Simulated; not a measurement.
# Cs2H2C: a trial structure relaxed, part 2 of 3

Aim: relax a trial structure of Cs2H2C and see where it ends.

DFT PBE, scalar-relativistic, plane waves, PAW.

## 5. Another rough relaxation

The last step of the unfinished run is taken as the new start.

The input, input.yaml:

```yaml
crystal:
  lattice:
    - [4.8967327237, 0.0, 0.0]
    - [-2.4483663619, 4.2406949343, 0.0]
    - [0.0, 0.0, 39.15480936]
  atoms:
    - { symbol: Cs, position: [0.3333333333, 0.6666666667, 0.2309462212] }
    - { symbol: Cs, position: [0.6666666667, 0.3333333333, 0.3307978794] }
    - { symbol: H, position: [0.0, 0.0, 0.2199571637] }
    - { symbol: H, position: [0.3333333333, 0.6666666667, 0.3089645389] }
    - { symbol: C, position: [0.0, 0.0, 0.3013697216], spin: 1.0 }
  periodic: [true, true, false]
basis:
  ecutwfc: 420
kpoints:
  mp_grid: { grid: [6, 6, 1] }
hamiltonian:
  xc: pbe
scf:
  occupations: { method: gaussian, width: 0.1 }
  lower_state_search: "off"
output:
  forces: true
  stress: true
  eigenvalues: true
  populations: true
magnetization:
  spin_polarized: true
relax:
  adjacent_minimum: "off"
  f_tol: 0.04
  max_steps: 70
  cell: { stress_2d_tol: 0.16 }
```

On the command line:

```sh
> dft run input.yaml --threads 1 --pin off --max-ram 2560MiB --backend cpu --events-out ev --progress --plain --runs-dir out
```

The program printed:

```text
Warning: RAYON_NUM_THREADS=1 ignored (pool sized by the plan → 1); use --threads N
Engine: dft, aarch64-unknown-linux-gnu
Pseudopotentials: kind: paw
Pseudopotential: Cs, paw, valence charge 9, recommended cutoff 420 eV (normal), Cs.paw
Pseudopotential: H, paw, valence charge 1, recommended cutoff 420 eV (normal), H.paw
Pseudopotential: C, paw, valence charge 4, recommended cutoff 420 eV (normal), C.paw
Functional definition: PBE
  parameter kappa = 0.804
  parameter beta = 0.06672455060314922
  exchange = pbe_x(kappa = kappa, mu = beta*pi^2/3)
  correlation = pbe_c(beta = beta)
Crystal: 5 atoms, lattice volume = 813.071 Å³
Basis set: ecut = 420 eV, 15893 PW (Γ), exchange–correlation on 72×72×540 points (8 copies of the dense FFT grid, shifted against one another)
Bands: 18, of which v1, the nominal top of the filled ones, is band 12 counted from 1 (11 counted from 0)
Symmetry: 6 space group operations
Space group: P3m1 (ITA 156), of the structure as read, at distance tolerance 9.3e-5 Å
Magnetic group: BNS 156.49 (UNI 1279), of the structure as read, at distance tolerance 9.3e-5 Å
k-points: 7 of 36 (time reversal used)
Non-local potential: Cs, projectors of the file, l = 0: 3, l = 1: 2, l = 2: 2, l = 3: 2
Non-local potential: H, projectors of the file, l = 0: 2, l = 1: 1
Non-local potential: C, projectors of the file, l = 0: 2, l = 1: 2, l = 2: 1
PAW form: soft (Blöchl's): semilocal exchange-correlation on the pseudo side does not see the compensation charge
PAW one-centre angular grid: Cs, 194 points (default); XC on 64 Gauss nodes
PAW one-centre angular grid: H, 110 points (default); XC on 64 Gauss nodes
PAW one-centre angular grid: C, 110 points (default); XC on 64 Gauss nodes
Initial density: superposition of atomic densities (neutral atoms: chi_scale 0, normalization atom)
Starting moments: Σ|m| = 1 μB on 1 of 5 sites
Initial wavefunctions: pseudopotential atomic-orbital guess
Functional: x = pbe(κ = 0.804, μ = 0.2195149727645171), c = pbe(β = 0.06672455060314922)
SCF iter   1: F=—  HF=-11619.224676 eV  |F-HF|=—  |Δ(HF+E_count)|=         —  Δρ=1.16e-2 (↑1.16e-2 ↓1.01e-2)  dr2=5.37e0  dr2_m=3.53e-1  M=2.000 μB ∫|m|=2.170 μB  β_m=1.00  ethr=3.10e-3  ⟨swp⟩=15.1  Hψ=2468  notcnv=0
preconditioner: auto → Resta (q_TF=auto, 1.517 Å⁻¹)  ε∞=1.4  [insulator: Δε(μ)=0.116 eV  Ē_g=8.926 eV  σ=0.100 eV  W_gap=0.58  n_scr=48 (ndim 8)  ℏωp=5.8 eV  f_vac=0.721  D(μ)=2.61/eV (n_scr^D=8)  ε∞_Penn≈1.4  vacuum switching on, ρ_ref=5.8e-3 e/Å³]
spin=Collinear: Resta preconditioning applied to the charge; magnetization (m = ρ↑ − ρ↓) channel mixes plain (no charge-response kernel on spin).
SCF iter   2: F=—  HF=-11618.606549 eV  |F-HF|=—  |Δ(HF+E_count)|=   6.18e-1  Δρ=1.42e-2 (↑1.42e-2 ↓4.16e-3)  dr2=1.33e1  dr2_m=2.76e-1  M=2.657 μB ∫|m|=3.023 μB  β_m=1.00  ethr=3.10e-3  ⟨swp⟩=3.6  Hψ=632  notcnv=0  defer=19
preconditioner: auto → LDOS  [metal: Δε(μ)=0.017 eV  Ē_g=8.870 eV  σ=0.100 eV  W_gap=0.10  n_scr=48 (ndim 8)  ℏωp=5.8 eV  f_vac=0.735  D(μ)=4.16/eV (n_scr^D=10)]
spin=Collinear: LDOS preconditioning applied to the charge; magnetization (m = ρ↑ − ρ↓) channel mixes plain (no charge-response kernel on spin).
SCF iter   3: F=—  HF=-11618.176613 eV  |F-HF|=—  |Δ(HF+E_count)|=   4.30e-1  Δρ=5.89e-3 (↑5.89e-3 ↓4.82e-3)  dr2=1.47e0  dr2_m=6.71e-2  M=2.000 μB ∫|m|=2.695 μB  β_m=1.00  ethr=3.10e-3  ⟨swp⟩=3.4  Hψ=486  notcnv=0  defer=12
SCF iter   4: F=—  HF=-11617.952143 eV  |F-HF|=—  |Δ(HF+E_count)|=   2.24e-1  Δρ=5.09e-3 (↑5.09e-3 ↓2.37e-3)  dr2=8.30e-1  dr2_m=1.87e-2  M=2.000 μB ∫|m|=2.753 μB  β_m=1.00  ethr=3.10e-3  ⟨swp⟩=5.1  Hψ=683  notcnv=0  defer=16
SCF iter   5: F=—  HF=-11617.828701 eV  |F-HF|=—  |Δ(HF+E_count)|=   1.23e-1  Δρ=1.44e-3 (↑1.44e-3 ↓1.08e-3)  dr2=8.22e-2  dr2_m=4.78e-3  M=2.000 μB ∫|m|=2.754 μB  β_m=0.30  ethr=3.10e-3  ⟨swp⟩=4.1  Hψ=505  notcnv=0  defer=16
SCF iter   6: F=—  HF=-11617.830181 eV  |F-HF|=—  |Δ(HF+E_count)|=   1.48e-3  Δρ=8.64e-4 (↑8.64e-4 ↓7.50e-4)  dr2=3.06e-2  dr2_m=2.21e-3  M=2.000 μB ∫|m|=2.750 μB  β_m=0.30  ethr=3.43e-4  ⟨swp⟩=3.5  Hψ=488  notcnv=0  defer=13
Mixer restart at iter 6: flushing history
spin-set hold released at iteration 6 (site moments contracting): the magnetisation degrees of freedom join the quasi-Newton model from the next iteration; the mixer history was flushed
SCF iter   7: F=—  HF=-11617.832466 eV  |F-HF|=—  |Δ(HF+E_count)|=   2.28e-3  Δρ=6.10e-4 (↑5.73e-4 ↓6.10e-4)  dr2=1.84e-2  dr2_m=1.14e-3  M=2.000 μB ∫|m|=2.756 μB  β_m=0.65  ethr=1.27e-4  ⟨swp⟩=2.0  Hψ=319  notcnv=0  defer=13
SCF iter   8: F=—  HF=-11617.836167 eV  |F-HF|=—  |Δ(HF+E_count)|=   3.70e-3  Δρ=2.49e-4 (↑1.94e-4 ↓2.49e-4)  dr2=2.79e-3  dr2_m=2.70e-5  M=2.000 μB ∫|m|=2.767 μB  β_m=0.82  ethr=7.69e-5  ⟨swp⟩=3.8  Hψ=500  notcnv=0  defer=15
SCF iter   9: F=—  HF=-11617.836255 eV  |F-HF|=—  |Δ(HF+E_count)|=   8.87e-5  Δρ=1.72e-4 (↑1.72e-4 ↓8.99e-5)  dr2=7.85e-4  dr2_m=3.40e-5  M=2.000 μB ∫|m|=2.760 μB  β_m=0.84  ethr=1.16e-5  ⟨swp⟩=2.8  Hψ=474  notcnv=0  defer=13
SCF iter  10: F=—  HF=-11617.836257 eV  |F-HF|=—  |Δ(HF+E_count)|=   1.99e-6  Δρ=1.01e-4 (↑1.01e-4 ↓6.24e-5)  dr2=4.05e-4  dr2_m=4.59e-6  M=2.000 μB ∫|m|=2.759 μB  β_m=0.92  ethr=3.27e-6  ⟨swp⟩=2.4  Hψ=362  notcnv=0  defer=12
SCF iter  11: F=—  HF=-11617.836252 eV  |F-HF|=—  |Δ(HF+E_count)|=   5.91e-6  Δρ=4.90e-5 (↑4.90e-5 ↓4.47e-5)  dr2=2.00e-4  dr2_m=1.08e-6  M=2.000 μB ∫|m|=2.758 μB  β_m=0.80  ethr=1.69e-6  ⟨swp⟩=2.1  Hψ=359  notcnv=0  defer=12
SCF iter  12: F=—  HF=-11617.836226 eV  |F-HF|=—  |Δ(HF+E_count)|=   2.57e-5  Δρ=2.31e-5 (↑1.34e-5 ↓2.31e-5)  dr2=1.46e-5  dr2_m=1.25e-6  M=2.000 μB ∫|m|=2.758 μB  β_m=0.84  ethr=8.32e-7  ⟨swp⟩=2.1  Hψ=372  notcnv=0  defer=12
SCF iter  13: F=—  HF=-11617.836201 eV  |F-HF|=—  |Δ(HF+E_count)|=   2.45e-5  Δρ=8.08e-6 (↑8.08e-6 ↓7.28e-6)  dr2=2.09e-6  dr2_m=2.58e-7  M=2.000 μB ∫|m|=2.758 μB  β_m=0.76  ethr=6.08e-8  ⟨swp⟩=2.6  Hψ=423  notcnv=0  defer=12
iter 14 did not close the SCF: its close was put off for a magnetic moment that had not settled (scf_convergence_deferred on its scf_iter line)
SCF iter  14: F=-11617.836202 eV  HF=-11617.836202 eV  |F-HF|=2.56e-7  |Δ(HF+E_count)|=   1.86e-7  Δρ=2.85e-6 (↑2.85e-6 ↓2.43e-6)  dr2=4.55e-8  dr2_m=4.36e-8  M=2.000 μB ∫|m|=2.758 μB  β_m=0.88  ethr=4.17e-10  ⟨swp⟩=20.2  Hψ=2691  notcnv=0
iter 15 did not close the SCF: its close was put off until two iterations running show no level that it waits for move by more than its bar (scf_convergence_deferred on its scf_iter line)
SCF iter  15: F=-11617.836202 eV  HF=-11617.836202 eV  |F-HF|=1.92e-8  |Δ(HF+E_count)|=   2.71e-7  Δρ=6.60e-7 (↑6.60e-7 ↓5.52e-7)  dr2=4.26e-9  dr2_m=2.21e-9  M=2.000 μB ∫|m|=2.759 μB  β_m=0.92  ethr=1.89e-10  ⟨swp⟩=8.9  Hψ=1264  notcnv=0
iter 16 did not close the SCF: its close was put off until two iterations running show no level that it waits for move by more than its bar (scf_convergence_deferred on its scf_iter line)
SCF iter  16: F=-11617.836202 eV  HF=-11617.836202 eV  |F-HF|=3.20e-9  |Δ(HF+E_count)|=   1.88e-8  Δρ=1.71e-7 (↑1.31e-7 ↓1.71e-7)  dr2=5.09e-10  dr2_m=1.08e-10  M=2.000 μB ∫|m|=2.759 μB  β_m=0.90  ethr=1.77e-11  ⟨swp⟩=6.0  Hψ=999  notcnv=0
SCF iter  17: F=-11617.836202 eV  HF=-11617.836202 eV  |F-HF|=7.11e-10  |Δ(HF+E_count)|=   2.72e-9  Δρ=7.41e-8 (↑7.41e-8 ↓4.73e-8)  dr2=7.37e-11  dr2_m=2.14e-11  M=2.000 μB ∫|m|=2.759 μB  ethr=2.12e-12  ⟨swp⟩=3.3  Hψ=918  notcnv=0
SCF 1 converged in 17 iterations: F = -11617.836202 eV  dr2 = 7.37e-11
relax step   1: F+E_penalty+E_count = -11617.83620181 eV  Δ(F+E_penalty+E_count) = +0.000e0 eV  max|allowed force component| = 9.623e-2 eV/Å  Δτ_max = 0.0000 Å  P = +0.230 N/m  Ω = 813.071 Å³  fix = [c, alpha, beta]  reactions: c +0.000 N/m  (17 SCF iters, dr2 threshold 1.00e-7 eV, accepted)
[... 17 lines left out ...]
relax step   2: F+E_penalty+E_count = -11617.83486772 eV  Δ(F+E_penalty+E_count) = +1.334e-3 eV  max|allowed force component| = 1.188e-1 eV/Å  Δτ_max = 0.1339 Å  P = -0.132 N/m  Ω = 815.221 Å³  energy of the carried Pulay correction = -1.366e-4 eV  fix = [c, alpha, beta]  (8 SCF iters, dr2 threshold 5.00e-7 eV, rejected (line search))
[... 23 lines left out ...]
relax step   3: F+E_penalty+E_count = -11617.84024948 eV  Δ(F+E_penalty+E_count) = -4.048e-3 eV  max|allowed force component| = 1.213e-2 eV/Å  Δτ_max = 0.0628 Å  P = +0.045 N/m  Ω = 815.066 Å³  energy of the carried Pulay correction = -1.268e-4 eV  fix = [c, alpha, beta]  reactions: c +0.000 N/m  (15 SCF iters, accepted)
[... 21 lines left out ...]
relax step   4: F+E_penalty+E_count = -11617.84049709 eV  Δ(F+E_penalty+E_count) = -2.476e-4 eV  max|allowed force component| = 1.012e-2 eV/Å  Δτ_max = 0.0155 Å  P = +0.026 N/m  Ω = 815.829 Å³  energy of the carried Pulay correction = -1.752e-4 eV  fix = [c, alpha, beta]  reactions: c +0.000 N/m  (13 SCF iters, accepted)
[... 23 lines left out ...]
relax step   5: F+E_penalty+E_count = -11617.84087015 eV  Δ(F+E_penalty+E_count) = -3.731e-4 eV  max|allowed force component| = 9.958e-3 eV/Å  Δτ_max = 0.0784 Å  P = -0.025 N/m  Ω = 818.977 Å³  energy of the carried Pulay correction = -3.745e-4 eV  fix = [c, alpha, beta]  reactions: c -0.000 N/m  (15 SCF iters, accepted)
[... 18 lines left out ...]
relax step   6: F+E_penalty+E_count = -11617.84128526 eV  Δ(F+E_penalty+E_count) = -4.151e-4 eV  max|allowed force component| = 9.959e-3 eV/Å  Δτ_max = 0.0000 Å  P = -0.022 N/m  Ω = 818.977 Å³  fix = [c, alpha, beta]  reactions: c -0.000 N/m  stress off target by 2.21e-2 N/m on what of the cell is left free  SCF on the basis re-selected at this cell (its energy is not comparable with the rows above)  (9 SCF iters)
basis re-selected at this cell: Δ(F+E_penalty+E_count) = -4.151e-4 eV, ΔP = +0.003 N/m vs the last step (what re-selecting the basis moved, of the pressure what is left beyond the Pulay correction that the steps carried, after the strain that the cell walked since its last selection, with what the two solves' SCF thresholds leave and, on support functions, any second-order correction that the steps lacked; it is no measure of the basis error at this ecutwfc). This SCF's stress stands 2.21e-2 N/m from its target on what of the cell is left free (relax.cell.stress_2d_tol is 1.60e-1 N/m) and its largest allowed force component is 9.96e-3 eV/Å (relax.f_tol is 4.00e-2 eV/Å): within both
SCF converged after 9 iterations
an eigenvalue changed by more than its tolerance at an iteration that met the thresholds in force, so the SCF went on 2 times, its first undamped step at iteration 7: the last check found none over its tolerance
Magnetization: 2.0000 μB (13.0000 up, 11.0000 down)
Absolute magnetization: 2.8038 μB (∫|ρ↑−ρ↓|, with the PAW one-centre terms)
Spin contamination: 0.3352 ħ² per cell (⟨S²⟩ above its minimum at these occupations)
Per-site moments (μB) at R_I (Å): [(-0.006536066737131464, 1.1889920143928254), (0.057237733325681106, 1.2347427887951312), (-0.1327845027383339, 1.1889920143928254), (-0.22981729455562025, 1.1742354387683005), (1.80937910821169, 1.1742354387683005)]
Free energy (F): -11617.841285 eV
Harris-Foulkes:  -11617.841285 eV  (|F-HF|=8.00e-11)
Internal energy: -11617.828214 eV  (E = F + TS)
E sigma→0 (E₀):  -11617.834750 eV
Entropy (-TS):   -0.013071 eV (-2.614 meV/atom)
Fermi energy:    -2.762766 eV
--- Per-component energies (eV) ---
  E_band       = -276.545844
  E_kinetic    = 387.550518
  E_local      = -19530.962695  (includes V_loc(G=0)·N_el)
  E_nonlocal   = 91.699602
  E_hartree    = 9576.295666
  E_xc         = -410.610768
  E_vxc        = -330.092123  (∫ρ·V_xc dr)
  E_paw        = -10231.967040  (= ΣΔE_a)
  E_vpaw       = -47.330653  (= ΣTr[D̂ρ^β])
  E_aug_tail   = -0.002038  (compensation charges beyond the density's cutoff)
  E_ewald      = 8500.168541
  E_smearing   = -0.013071  (= −TS)
  E_closure    = 0.000000  (closes the sum)
  Σ components = -11617.841285   (vs F -11617.841285, Δ=0.00e0)
--- Forces (eV/Å), atoms counted from 1 ---
  atom   1  Cs     0.00000000     0.00000000    -0.00745252
  atom   2  Cs     0.00000000    -0.00000000    -0.00532401
  atom   3  H     -0.00000000     0.00000000     0.00412546
  atom   4  H      0.00000000    -0.00000000     0.00995945
  atom   5  C      0.00000000     0.00000000    -0.00130806
  max |Σ_I F_I| component: 3.22e-7 eV/Å
--- 2D stress c σ (N/m, compression-positive) ---
       -0.022144       0.000000       0.000000
        0.000000      -0.022144       0.000000
        0.000000       0.000000      -0.000000
  P = ½ c Tr σ = -0.0221 N/m
--- Band table (eV; the first three rows and the last of 14) ---
  k-point 0 ↑: bands = ["-24.7383", "-23.8557", "-12.7064", "-11.4618", "-11.4618", "-11.3124", "-10.7603", "-10.5360", "-10.5360", "-4.4346", "-3.9926", "-3.9926", "-3.8401", "-3.2300", "-1.9078 (-1.9079°)", "-1.0761", "-0.3422", "0.6142"]
  k-point 1 ↑: bands = ["-24.7318", "-23.8509", "-12.7767", "-11.6713", "-11.4887", "-11.0783", "-10.7547", "-10.6217", "-10.5535", "-4.6381", "-4.2260", "-3.9288", "-3.1876", "-3.0145", "-1.7337 (-1.7338°)", "-0.8606", "-0.1474", "0.7279"]
  k-point 2 ↑: bands = ["-24.7189", "-23.8412", "-12.9339", "-11.7622", "-11.5413", "-10.9508", "-10.7869", "-10.7251", "-10.5880", "-4.9006", "-4.0116", "-3.8096", "-2.9133", "-2.5369", "-1.1626 (-1.1626°)", "-0.2002", "0.4536", "0.6648"]
  k-point 6 ↓: bands = ["-24.6601", "-23.8384", "-11.9281", "-11.6963", "-11.6759", "-10.8398", "-10.7436", "-10.7354", "-8.8963", "-4.7933", "-3.1539", "-1.7546", "-1.4095", "-1.0420", "0.5094 (0.5094°)", "0.5194 (0.5194°)", "0.5618", "1.5072"]
  ° read free of the cell's end (the report's vacuum.weakly_bound_levels)
--- Relaxed structure (5 steps of the walk, 4 accepted, 1 SCFs on fresh bases) ---
  F+E_penalty+E_count = -11617.84128526 eV   max|allowed force component| = 9.959e-3 eV/Å   (the final SCF, on the basis selected at the relaxed cell)
  cell:  # Å, volume = 818.9772 Å³
    - [4.914485148552661, 2.89722157356039e-11, 1.4530565167829972e-82]
    - [-2.457242574301421, 4.256068985153459, -5.935879958753951e-83]
    - [1.161879851606358e-81, 1.2274522728092605e-82, 39.15480936]
  atoms:
    - { symbol: Cs, position: [0.3333333333333333, 0.6666666666666666, 0.22984488289626465] }
    - { symbol: Cs, position: [0.6666666666666667, 0.33333333333333337, 0.3332896840183222] }
    - { symbol: H, position: [-1.6903128958415182e-17, -2.3159719036028945e-17, 0.21688400946616843] }
    - { symbol: H, position: [0.3333333333333333, 0.6666666666666666, 0.30893687935381664] }
    - { symbol: C, position: [-1.3634143522822242e-17, -2.3976965394918854e-17, 0.3030800690654281] }
--- Löwdin populations: 5 sites ---
  site symbol       q [e]    m [muB]
     0     Cs      8.2613    -0.0076
     1     Cs      8.1752     0.0466
     2      H      1.5077    -0.1570
     3      H      1.3099    -0.2938
     4      C      4.5843     2.3656
  spilling = 0.006736 (of n_electrons = 24.000000)
```

Run time: 7.5 min. Hardware: 1 thread of Arm Neoverse N1, shared host; peak memory 0.9 GiB.

The steps of the relaxation:

```
step  energy from step 1 (eV/cell)  largest force component (eV/Å)  area (Å²)
   1                        0.0000                          0.0962     20.766
   2                        0.0013                          0.1188     20.820
   3                       -0.0040                          0.0121     20.816
   4                       -0.0043                          0.0101     20.836
   5                       -0.0047                          0.0100     20.916
   6                       -0.0051                          0.0100     20.916
```

Step 1 is the start. The plane-wave basis is chosen anew at step 6, where the geometry repeats and the energy can jump. Not accepted: step 2.

```
                                               before          after
                                 a (Å)          4.897          4.914
                                 b (Å)          4.897          4.914
                                 γ (°)          120.0          120.0
                        area (Å²/atom)           4.15           4.18
thickness between outermost nuclei (Å)           4.34           4.56
                 shortest distance (Å)          2.843          2.847
                           layer group  p3m1 (No. 69)  p3m1 (No. 69)
```

Site by site:

```
atom  moment in the atom's sphere (μB)  Löwdin electrons
 Cs1                             -0.01              8.26
 Cs2                              0.06              8.18
  H3                             -0.13              1.51
  H4                             -0.23              1.31
  C5                              1.81              4.58
```

The Löwdin counts miss 0.16 of the 24 electrons, which the atomic orbitals do not span, so they are no charges.

[end of part 2 of 3]
